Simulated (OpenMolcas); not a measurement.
# BBrF (SMILES F[B]Br), step by step

We compute the energy (doublet BBrF, ROHF/ANO-S-MB), then a single-point energy (doublet BBrF, CASSCF(5,4)/ANO-S-VTZP), then a single-point energy (doublet BBrF, CASPT2(5,4)/ANO-S-VTZP), then the energy (doublet BBrF, CASPT2(5,4)/ANO-S-VTZP) of BBrF. 

The calculation is run with OpenMolcas 26.06.

## (1) The system as given

The species is BBrF (3 atoms), meant as a doublet with charge 0. SMILES: `F[B]Br`. Geometry: relaxed at GFN2-xTB.

Bond lengths: F1–B2 1.311 Å, B2–Br3 1.878 Å. Angles: F1–B2–Br3 118.2°.

## (2) The energy at ROHF/ANO-S-MB (run 1)

The input, step1.inp:

```
&GATEWAY
  COORD
  3
  bohr
  F     -0.67355508     2.34516902    -0.12895491
  B      0.82178520     0.47585194     0.50682455
  Br    -0.14823012    -2.82102095    -0.37786964
  BASIS
  ANO-S-MB
  GROUP
  NoSym

&SEWARD

&SCF
  UHF
  SPIN
  2
  PRORBITALS
  0

&RASSCF
  FILEORB
  $Project.UnaOrb
  SPIN
  2
  NACTEL
  1 0 0
  INACTIVE
  24
  RAS2
  1
  OUTORBITALS
  Canonical
  ORBLISTING
  Nothing
```

Run with:

```sh
$ export MOLCAS_MEM=1860
$ pymolcas step1.inp > step1.log
```

Standard output:

```text
--- Start Module: gateway ---
[...]
--- Stop Module: gateway /rc=_RC_ALL_IS_WELL_ ---
[...]
      Basis functions           28
[...]
--- Start Module: scf ---
[...]
       Convergence after  11 Iterations
[...]
::    Total SCF energy                              -2696.4136300791
[...]
      Total spin, S                                     0.5016588634
[...]
--- Stop Module: scf /rc=_RC_ALL_IS_WELL_ ---
[...]
--- Start Module: rasscf ---
[...]
      Number of active orbitals                  1
[...]
      Spin quantum number                      0.5
[...]
      Active orbitals                            1
[...]
      Number of CSFs                             1
[...]
      Number of root(s) required                 1
[...]
      Convergence after  7 iterations
[...]
      printout of CI-coefficients larger than  0.05 for root  1
      energy=   -2696.412968
      conf/sym  1     Coeff  Weight
             1  u   1.00000 1.00000
      Natural orbitals and occupation numbers for root  1
      sym 1:   1.000000
      ************************************************************************************************************************
      *                                                    Final results                                                     *
[...]
::    RASSCF root number  1 Total energy:  -2696.41296781
[...]
      Total electronic charge=   49.000000
      Total            charge=   -0.000000
[...]
      Dipole Moment (debye):
      Origin of the operator (angstrom)=   -0.0750   -0.8397   -0.1297
                   X=  5.1251E-01               Y= -6.2814E-02               Z=  2.7842E-01           Total=  5.8663E-01
      Quadrupole Moment (debye*angstrom):
[...]
--- Stop Module: rasscf /rc=_RC_ALL_IS_WELL_ ---
[...]
```

Wall time 5.1 s (1 thread of AMD EPYC 7R43 (Zen 3), shared host); peak memory 0.37 GiB.

## (3) A single-point energy at CASSCF(5,4)/ANO-S-VTZP (RICD fitting) (run 2)

The input, step2.input:

```
&GATEWAY
 COORD
 3
 bohr
 F     -0.67355508     2.34516902    -0.12895491
 B      0.82178520     0.47585194     0.50682455
 Br    -0.14823012    -2.82102095    -0.37786964
 BASIS = ANO-S-MB
 GROUP = NoSym

&SEWARD

&RASSCF
 FILEORB = $CurrDir/step1.RasOrb
 ALTER = 1
 1 21 24
 SPIN = 2
 NACTEL = 5 0 0
 INACTIVE = 22
 RAS2 = 4
 ORBLISTING = Nothing
>>> COPY $Project.RunFile RUNFIL1
>>> COPY $Project.RasOrb INPORB

&GATEWAY
 COORD
 3
 bohr
 F     -0.67355508     2.34516902    -0.12895491
 B      0.82178520     0.47585194     0.50682455
 Br    -0.14823012    -2.82102095    -0.37786964
 BASIS = ANO-S-VTZP
 GROUP = NoSym
 RICD

&SEWARD
>>> COPY $Project.RunFile RUNFIL2

&EXPBAS

&RASSCF
 FILEORB = $Project.ExpOrb
 SPIN = 2
 NACTEL = 5 0 0
 INACTIVE = 22
 RAS2 = 4
 ORBLISTING = Nothing
```

Run with:

```sh
$ export MOLCAS_MEM=1860
$ pymolcas step2.input > step2.log
```

Standard output:

```text
--- Start Module: gateway ---
[...]
--- Stop Module: gateway /rc=_RC_ALL_IS_WELL_ ---
[...]
      Basis functions           28
[...]
      Number of active orbitals                  4
[...]
      Spin quantum number                      0.5
[...]
      Active orbitals                            4
[...]
      Number of CSFs                            20
[...]
      Number of root(s) required                 1
[...]
      Convergence after  8 iterations
[...]
      printout of CI-coefficients larger than  0.05 for root  1
      energy=   -2696.418730
      conf/sym  1111     Coeff  Weight
             1  22u0  -0.99691 0.99383
            12  20u2  -0.05692 0.00324
      Natural orbitals and occupation numbers for root  1
      sym 1:   1.996313   1.992714   1.000000   0.010972
      ************************************************************************************************************************
      *                                                    Final results                                                     *
[...]
::    RASSCF root number  1 Total energy:  -2696.41872980
[...]
      Basis functions           82
[...]
--- Start Module: expbas ---
[...]
--- Stop Module: expbas /rc=_RC_ALL_IS_WELL_ ---
--- Start Module: rasscf ---
[...]
      Convergence after 63 iterations
[...]
      Natural orbitals and occupation numbers for root  1
      sym 1:   1.998948   1.987946   1.000892   0.012214
      ************************************************************************************************************************
      *                                                    Final results                                                     *
[...]
::    RASSCF root number  1 Total energy:  -2696.65772463
[...]
      Total electronic charge=   49.000000
      Total            charge=   -0.000000
[...]
      Dipole Moment (debye):
      Origin of the operator (angstrom)=   -0.0750   -0.8397   -0.1297
                   X=  3.3833E-01               Y= -5.1247E-02               Z=  1.8291E-01           Total=  3.8801E-01
      Quadrupole Moment (debye*angstrom):
[...]
--- Stop Module: rasscf /rc=_RC_ALL_IS_WELL_ ---
[...]
```

It took 23 s on 1 thread of AMD EPYC 7R43 (Zen 3), shared host; peak memory 0.37 GiB.

Run 3 isn't shown in full; the table further down has it.

## (4) The distorted shape: the energy at CASPT2(5,4)/ANO-S-VTZP (RICD fitting, ipea shift 0.25 Eh, pt2 variant SS) (run 4)

The input, step4.input:

```
* BBrF CASPT2
>>> EXPORT MOLCAS_PRINT=2
&GATEWAY
Coord
3
angstrom
F       -1.543390       2.724823      -0.572904
B        0.434870       0.251810       0.268200
Br      -0.078440      -1.492820      -0.199960
Basis=ANO-S-VTZP
Group=NoSym
RICD
&SEWARD
&RASSCF
FileOrb=$CurrDir/step2.RasOrb
Spin=2
Nactel=5 0 0
Inactive=22
Ras2=4
OrbListing=Nothing
&CASPT2
Imaginary=0.2
```

Run with:

```sh
$ export MOLCAS_MEM=1860
$ pymolcas step4.input > step4.log
```

Standard output:

```text
--- Start Module: gateway ---

                                              &GATEWAY

                       available to each process: 1.9 GB of memory, 1 thread

++    Symmetry information:
      ---------------------

                    Character Table for C1

                             E
                    a        1  x, y, xy, Rz, z, xz, Ry, yz, Rx, I
--

++    Basis set information:
      ----------------------

      Basis set label: F.ANO-S...4S3P2D.

      Electronic valence basis set:
      ------------------
      Associated Effective Charge   9.000000 au
      Associated Actual Charge      9.000000 au
      Nuclear Model: Point charge

      Shell  nPrim  nBasis  Cartesian Spherical Contaminant
         s      10       4        X
         p       6       3        X
         d       3       2                 X

      Basis set label: B.ANO-S...4S3P2D.

      Electronic valence basis set:
      ------------------
      Associated Effective Charge   5.000000 au
      Associated Actual Charge      5.000000 au
      Nuclear Model: Point charge

      Shell  nPrim  nBasis  Cartesian Spherical Contaminant
[... 103 lines left out ...]
      Nuclear repulsion energy =   93.78649533
[... 78 lines left out ...]
      No convergence after200 iterations
[... 10 lines left out ...]
      printout of CI-coefficients larger than  0.05 for root  1
[... 1 line left out ...]
      conf/sym  1111     Coeff  Weight
[... 7 lines left out ...]
      *                                                    Final results                                                     *
[... 6 lines left out ...]
      RASSCF energy for state  1                  -2696.49248846
[... 12 lines left out ...]
::    RASSCF root number  1 Total energy:  -2696.49248846
[... 29 lines left out ...]
      Dipole Moment (debye):
[... 73 lines left out ...]
--

      Average orbitals are written to the RASORB file
      Natural orbitals for root   1 are written to the RASORB.1 file
      Spin density orbitals for root   1 are written to the SPDORB.1 file

--- Stop Module: rasscf /rc=_RC_NOT_CONVERGED_ ---
--- Module rasscf spent 38 seconds ---

.#######################.
.# Convergence problem #.
.#######################.

    Timing: Wall=41.39 User=38.21 System=2.73
```

It took 42 s on 1 thread of AMD EPYC 7R43 (Zen 3), shared host; peak memory 0.14 GiB.

The run stopped without converging.

## (5) Overview of the runs

```csv
run,level,frozen core orbitals,integral approximation,partner,energy (Eh),dipole moment (D) of the reference,wall time
1,ROHF/ANO-S-MB,–,none,base,-2696.412968,0.59,5.1 s
2,"CASSCF(5,4)/ANO-S-VTZP (RICD fitting)",–,RICD,base,-2696.657725,0.39,23 s
3,"CASPT2(5,4)/ANO-S-VTZP (RICD fitting, ipea shift 0.25 Eh, pt2 variant SS)",16,RICD,base,-2697.054403,0.39,6.9 s
4,"CASPT2(5,4)/ANO-S-VTZP (RICD fitting, ipea shift 0.25 Eh, pt2 variant SS)",default,RICD,F1–B2 3.28 Å,not converged,–,42 s
```

## (6) What came out

| quantity | value |
| --- | --- |
| run 3, CASPT2(5,4)/ANO-S-VTZP: total energy | -2697.05440 Eh |
| run 3, CASPT2(5,4)/ANO-S-VTZP: dipole moment (CASSCF density) | 0.39 D |

What this shows: In run 1 the basis is minimal, so the values are rough. All runs together took 76 s, the longest 42 s. 1 of the 4 runs did not end normally.
